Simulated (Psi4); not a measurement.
# [Te2]−: levels of theory compared

Wanted: a comparison of 4 runs (UPBE/def2-SVP, UM06-2X/STO-3G, U-mPWPW/def2-TZVP, UCCSD(T)/def2-SVP) of [Te2]−. 

The results are computed with Psi4 1.11.

7 further runs of the same task are left out: 7 that didn't finish.

**1. The molecule**

[Te2]− has 2 atoms, charge -1, and is taken as a doublet. Geometry: a GFN2-xTB relaxation, a rough one for these elements and not checked as a minimum.

Bond lengths: Te1–Te2 2.730 Å.

**2. Energy and gradient at UPBE/def2-SVP (core potential) (run 1)**

calc.in

```
memory 1.6 GB

molecule {
  -1 2
  Te
  Te 1 r2

  r2 = 2.730034
  symmetry c1
  no_reorient
  no_com
}

set basis def2-SVP
set reference uks
set puream true
set e_convergence 1e-09
set d_convergence 1e-06
set scf_type pk
set dft_radial_points 99
set dft_spherical_points 590
set maxiter 150
set level_shift 0.3
set level_shift_cutoff 1e-09

e_tot, wfn = gradient('pbe', return_wfn=True)
```

Launch:

```console
psi4 -i calc.in -o calc.out -n 1
```

calc.out:

```text
[...]
    !!!  WARNING: ECP capability is in beta. Please check occupations closely.  !!!
[...]
  Running in c1 symmetry.
[...]
  Nuclear repulsion =  111.649185814506339
[...]
  Multiplicity = 2
[...]
  Nalpha       = 25
  Nbeta        = 24
[...]
    Number of basis functions: 52
[...]
   @UKS iter   1:  -535.78855933098339   -3.84285e+00   1.23730e-02 ADIIS/DIIS/SHIFT
[...]
   @UKS iter  12:  -536.10990837828876   -5.68093e-10   1.97000e-07 DIIS/SHIFT
[...]
   @S^2 Observed:                7.508391443E-01
[...]
    Orbital Energies [Eh]
    ---------------------
    Alpha Occupied:
       1A     -5.826957     2A     -5.826944     3A     -4.006776
       4A     -4.006574     5A     -4.001051     6A     -4.001037
       7A     -3.990957     8A     -3.990944     9A     -1.292521
      10A     -1.289724    11A     -1.287996    12A     -1.287341
      13A     -1.281219    14A     -1.279490    15A     -1.275910
      16A     -1.275752    17A     -1.274494    18A     -1.273654
      19A     -0.382070    20A     -0.303441    21A     -0.077025
      22A     -0.043828    23A     -0.024227    24A      0.012870
      25A      0.033983
    Alpha Virtual:
[...]
  @UKS Final Energy:  -536.10990837828876
   => Energetics <=
    Nuclear Repulsion Energy =            111.6491858145063389
    One-Electron Energy =               -1168.0066658700798143
    Two-Electron Energy =                 561.9896422790061479
    DFT Exchange-Correlation Energy =     -41.7420706017215082
    Empirical Dispersion Energy =           0.0000000000000000
    VV10 Nonlocal Energy =                  0.0000000000000000
    Total Energy =                       -536.1099083782887647
[...]
 Multipole Moments:
 ------------------------------------------------------------------------------------
     Multipole            Electronic (a.u.)      Nuclear  (a.u.)        Total (a.u.)
 ------------------------------------------------------------------------------------
 L = 1.  Multiply by 2.5417464519 to convert [e a0] to [Debye]
 Dipole X            :          0.0000000            0.0000000            0.0000000
 Dipole Y            :         -0.0000000            0.0000000           -0.0000000
 Dipole Z            :          0.0000000            0.0000000            0.0000000
 Magnitude           :                                                    0.0000000
[...]
  -Total Gradient:
     Atom            X                  Y                   Z
    ------   -----------------  -----------------  -----------------
       1        0.000000070101     0.000000002310    -0.002188995371
       2       -0.000000070101    -0.000000002310     0.002188995371
[...]
```

Run time: 6.3 s. Hardware: 1 thread of Intel Xeon 6975P-C (Granite Rapids), shared host; peak memory 0.35 GiB.

**3. A single-point energy at UM06-2X/STO-3G (run 2)**

job.dat

```
memory 1600 mb

molecule {
  -1 2
  Te     1.89790864     0.64530368     1.62338812
  Te    -1.89790864    -0.64530368    -1.62338812
  units bohr
  symmetry c1
  no_reorient
  no_com
}

set basis STO-3G
set reference uks
set puream true
set e_convergence 1e-09
set d_convergence 1e-08
set scf_type pk
set dft_radial_points 99
set dft_spherical_points 590
set maxiter 200

e_tot, wfn = energy('m06-2x', return_wfn=True)
oeprop(wfn, 'QUADRUPOLE', 'LOWDIN_CHARGES', 'DIPOLE', title='M06-2X')
```

Launch:

```console
psi4 -i job.dat -o job.out -n 1
```

job.out:

```text
[...]
  Running in c1 symmetry.
[...]
  Nuclear repulsion =  524.130898783471366
[...]
  Multiplicity = 2
[...]
  Nalpha       = 53
  Nbeta        = 52
[...]
    Number of basis functions: 54
[...]
   @UKS iter   1: -13098.93241471725196   -3.47994e+00   2.77226e-03 DIIS/ADIIS
[...]
   @UKS iter  20: -13098.93839964702966   -3.63798e-12   1.90024e-09 DIIS
[...]
   @S^2 Observed:                7.501758500E-01
[...]
    Orbital Energies [Eh]
    ---------------------
    Alpha Occupied:
       1A   -1111.326247     2A   -1111.326247     3A   -165.720864
       4A   -165.720351     5A   -157.927677     6A   -157.927637
       7A   -157.927495     8A   -157.927483     9A   -157.926452
      10A   -157.926439    11A    -31.693347    12A    -31.691480
      13A    -28.978162    14A    -28.977394    15A    -28.976235
      16A    -28.975990    17A    -28.972937    18A    -28.972693
      19A    -20.493334    20A    -20.493321    21A    -20.493140
      22A    -20.493140    23A    -20.490942    24A    -20.490942
      25A    -20.489397    26A    -20.489397    27A    -20.488987
      28A    -20.488986    29A     -5.096908    30A     -5.096895
      31A     -3.879249    32A     -3.878880    33A     -3.871549
      34A     -3.871548    35A     -3.860041    36A     -3.860038
[...]
  @UKS Final Energy: -13098.93839964702966
   => Energetics <=
    Nuclear Repulsion Energy =            524.1308987834713662
    One-Electron Energy =              -19143.5431163849716540
    Two-Electron Energy =                5681.1694619067648091
    DFT Exchange-Correlation Energy =    -160.6956439522934090
    Empirical Dispersion Energy =           0.0000000000000000
    VV10 Nonlocal Energy =                  0.0000000000000000
    Total Energy =                     -13098.9383996470296552
[...]
 Multipole Moments:
 ------------------------------------------------------------------------------------
     Multipole            Electronic (a.u.)      Nuclear  (a.u.)        Total (a.u.)
 ------------------------------------------------------------------------------------
 L = 1.  Multiply by 2.5417464519 to convert [e a0] to [Debye]
 Dipole X            :         -0.0000000            0.0000000           -0.0000000
 Dipole Y            :         -0.0000000            0.0000000           -0.0000000
 Dipole Z            :         -0.0000000            0.0000000           -0.0000000
 Magnitude           :                                                    0.0000000
 L = 2.  Multiply by 1.3450342976 to convert [e a0^2] to [Debye ang]
 Quadrupole XX       :       -420.7168384          374.6139494          -46.1028890
 Quadrupole XY       :       -129.4158934          127.3716527           -2.0442407
[...]
```

Run time: 6.3 s. Hardware: 1 thread of Intel Xeon 6975P-C (Granite Rapids), shared host; peak memory 0.42 GiB.

**4. Energy and gradient at U-mPWPW/def2-TZVP (density fitting, core potential) (run 3)**

run.py

```python
import psi4

psi4.set_memory(1600000000)
psi4.set_num_threads(1)
psi4.set_output_file('psi4.out', False)

molecule = psi4.geometry("""
-1 2
Te     1.004330     0.341480     0.859060
Te    -1.004330    -0.341480    -0.859060
units angstrom
""")

options = {'basis': 'def2-TZVP', 'reference': 'uks', 'scf_type': 'disk_df'}
psi4.set_options(options)

e_tot, wfn = psi4.gradient("mpwpw", return_wfn=True)
print('gradient / Eh bohr^-1')
print(e_tot.np.round(6))
print(f'energy = {wfn.energy():.10f} Eh')
```

Launch:

```console
python run.py
```

psi4.out:

```text
[...]
    !!!  WARNING: ECP capability is in beta. Please check occupations closely.  !!!
[...]
  Running in d2h symmetry.
[...]
  Nuclear repulsion =  111.649185436674173
[...]
  Multiplicity = 2
[...]
  Nalpha       = 25
  Nbeta        = 24
[...]
    Number of basis functions: 100
[...]
   @DF-UKS iter   1:  -535.55525042692500   -2.62678e+00   3.31866e-02 DIIS/ADIIS
[...]
   @DF-UKS iter  14:  -536.38117743372106   -1.02318e-12   2.94717e-09 DIIS
[...]
   @S^2 Observed:                7.519318769E-01
[...]
    Orbital Energies [Eh]
    ---------------------
    Alpha Occupied:
       1Ag    -5.844886     1B3u   -5.844884     2Ag    -4.021484
       2B3u   -4.021283     1B1u   -4.017979     1B2g   -4.017966
       1B2u   -4.009520     1B1g   -4.009507     3Ag    -1.306437
       2B1u   -1.304057     2B2g   -1.302302     3B3u   -1.301438
       2B2u   -1.296793     2B1g   -1.295045     1B3g   -1.293421
       1Au    -1.293255     4Ag    -1.292082     4B3u   -1.291063
       5Ag    -0.395692     5B3u   -0.318882     6Ag    -0.087491
       3B1u   -0.057188     3B2u   -0.039569     3B2g   -0.001686
       3B1g    0.017528
    Alpha Virtual:
[...]
  @DF-UKS Final Energy:  -536.38117743372106
   => Energetics <=
    Nuclear Repulsion Energy =            111.6491854366741734
    One-Electron Energy =               -1167.5646383698162936
    Two-Electron Energy =                 561.4860199107779408
    DFT Exchange-Correlation Energy =     -41.9517444113567777
    Empirical Dispersion Energy =           0.0000000000000000
    VV10 Nonlocal Energy =                  0.0000000000000000
    Total Energy =                       -536.3811774337210636
[...]
 Multipole Moments:
 ------------------------------------------------------------------------------------
     Multipole            Electronic (a.u.)      Nuclear  (a.u.)        Total (a.u.)
 ------------------------------------------------------------------------------------
 L = 1.  Multiply by 2.5417464519 to convert [e a0] to [Debye]
 Dipole X            :          0.0000000            0.0000000            0.0000000
 Dipole Y            :          0.0000000            0.0000000            0.0000000
 Dipole Z            :          0.0000000            0.0000000            0.0000000
 Magnitude           :                                                    0.0000000
[...]
  -Total Gradient:
     Atom            X                  Y                   Z
    ------   -----------------  -----------------  -----------------
       1        0.005559030657     0.000000000000     0.000000000000
       2       -0.005559030657    -0.000000000000     0.000000000000
[...]
```

Standard output:

```text
gradient / Eh bohr^-1
[[ 0.005559  0.        0.      ]
 [-0.005559 -0.        0.      ]]
energy = -536.3811774337 Eh
```

Run time: 7.2 s. Hardware: 1 thread of Intel Xeon 6975P-C (Granite Rapids), shared host; peak memory 0.35 GiB.

**5. The energy at UCCSD(T)/def2-SVP (core potential) (run 4)**

calc.py

```python
import psi4

psi4.set_memory('1600 MB')
psi4.set_num_threads(1)
psi4.set_output_file('psi4.out', False)

geom = psi4.geometry("""
-1 2
Te     1.89790864     0.64530368     1.62338812
Te    -1.89790864    -0.64530368    -1.62338812
units bohr
symmetry c1
""")

psi4.set_options({
    'reference': 'uhf',
    'puream': True,
    'e_convergence': 1e-09,
    'd_convergence': 1e-08,
    'scf_type': 'pk',
    'num_frozen_docc': 8,
    'maxiter': 200,
})

E, wfn = psi4.energy('ccsd(t)/def2-SVP', return_wfn=True)
print(f'ccsd(t)/def2-SVP energy: {E:.10f} Eh')
```

Launch:

```console
python calc.py
```

psi4.out:

```text
[...]
    !!!  WARNING: ECP capability is in beta. Please check occupations closely.  !!!
[...]
  Running in c1 symmetry.
[...]
  Nuclear repulsion =  111.649185539674392
[...]
  Multiplicity = 2
[...]
  Nalpha       = 25
  Nbeta        = 24
[...]
    Number of basis functions: 52
[...]
   @UHF iter   1:  -533.87444242920969   -5.26719e+00   9.52973e-03 ADIIS/DIIS
[...]
   @UHF iter  14:  -534.06849451481821   -2.05773e-11   9.07841e-09 DIIS
[...]
   @S^2 Observed:                7.653284082E-01
[...]
    Orbital Energies [Eh]
    ---------------------
    Alpha Occupied:
       1A     -6.909605     2A     -6.909575     3A     -4.880291
       4A     -4.880003     5A     -4.879731     6A     -4.879686
       7A     -4.867786     8A     -4.867741     9A     -1.741788
      10A     -1.738938    11A     -1.736499    12A     -1.735881
      13A     -1.729207    14A     -1.726782    15A     -1.724926
      16A     -1.724706    17A     -1.723067    18A     -1.721803
      19A     -0.630750    20A     -0.517742    21A     -0.189782
      22A     -0.185856    23A     -0.162610    24A     -0.115577
      25A     -0.084844
    Alpha Virtual:
[...]
  @UHF Final Energy:  -534.06849451481821
   => Energetics <=
    Nuclear Repulsion Energy =            111.6491855396743915
    One-Electron Energy =               -1167.2913285204149361
    Two-Electron Energy =                 521.5736484659223606
    Total Energy =                       -534.0684945148182123
  UHF NO Occupations:
  HONO-2 :   23  A 1.9986721
  HONO-1 :   24  A 1.9947905
[...]
 Multipole Moments:
 ------------------------------------------------------------------------------------
     Multipole            Electronic (a.u.)      Nuclear  (a.u.)        Total (a.u.)
 ------------------------------------------------------------------------------------
 L = 1.  Multiply by 2.5417464519 to convert [e a0] to [Debye]
 Dipole X            :         -0.0000000            0.0000000           -0.0000000
 Dipole Y            :         -0.0000000            0.0000000           -0.0000000
 Dipole Z            :          0.0000000            0.0000000            0.0000000
 Magnitude           :                                                    0.0000000
[...]
      * MP2 total energy                      = -534.292595555465709
[...]
      * CCSD total energy                     = -534.306985773922975
[...]
      * CCSD(T) total energy                     = -534.315034162521329
```

The script printed:

```text
ccsd(t)/def2-SVP energy: -534.3150341625 Eh
```

Run time: 15 s. Hardware: 1 thread of Intel Xeon 6975P-C (Granite Rapids), shared host; peak memory 0.25 GiB.

**6. All runs side by side**

```
run                                                level      task  core potential    energy (Eh)  HOMO energy (eV)   ⟨S²⟩  wall time
  1                       UPBE/def2-SVP (core potential)  gradient            def2    -536.109908              1.08  0.751      6.3 s
  2                                       UM06-2X/STO-3G    energy            none  -13098.938400              2.73  0.750      6.3 s
  3  U-mPWPW/def2-TZVP (density fitting, core potential)  gradient            def2    -536.381177              0.62  0.752      7.2 s
  4                   UCCSD(T)/def2-SVP (core potential)    energy            def2    -534.315034             -2.01  0.765       15 s
```

**7. Outcome**

```
                                                         quantity          value
                                              run 4: total energy  -534.31503 Eh
run 4: HOMO energy (Hartree–Fock orbitals) (highest over α and β)       -2.01 eV
 run 4: LUMO energy (Hartree–Fock orbitals) (lowest over α and β)        4.41 eV
               run 4: correlation energy (8 core orbitals frozen)     -246.5 mEh
                                            run 4: (T) correction      -8.05 mEh
                         run 4: ⟨S²⟩ of the reference determinant          0.765
                                             run 4: T1 diagnostic          0.011
```

In words: Totals of different functionals can't be ranked against each other. Some runs of one species differ in core potentials or relativity; totals across that change don't compare. In runs 1, 2, 3 the HOMO lies above zero, so the outermost electron may be held by the basis alone. In run 2 the basis is minimal, so the values are rough. In run 2 relativity is left out where basis or elements ask for it. All runs together took 35 s, the longest 15 s.
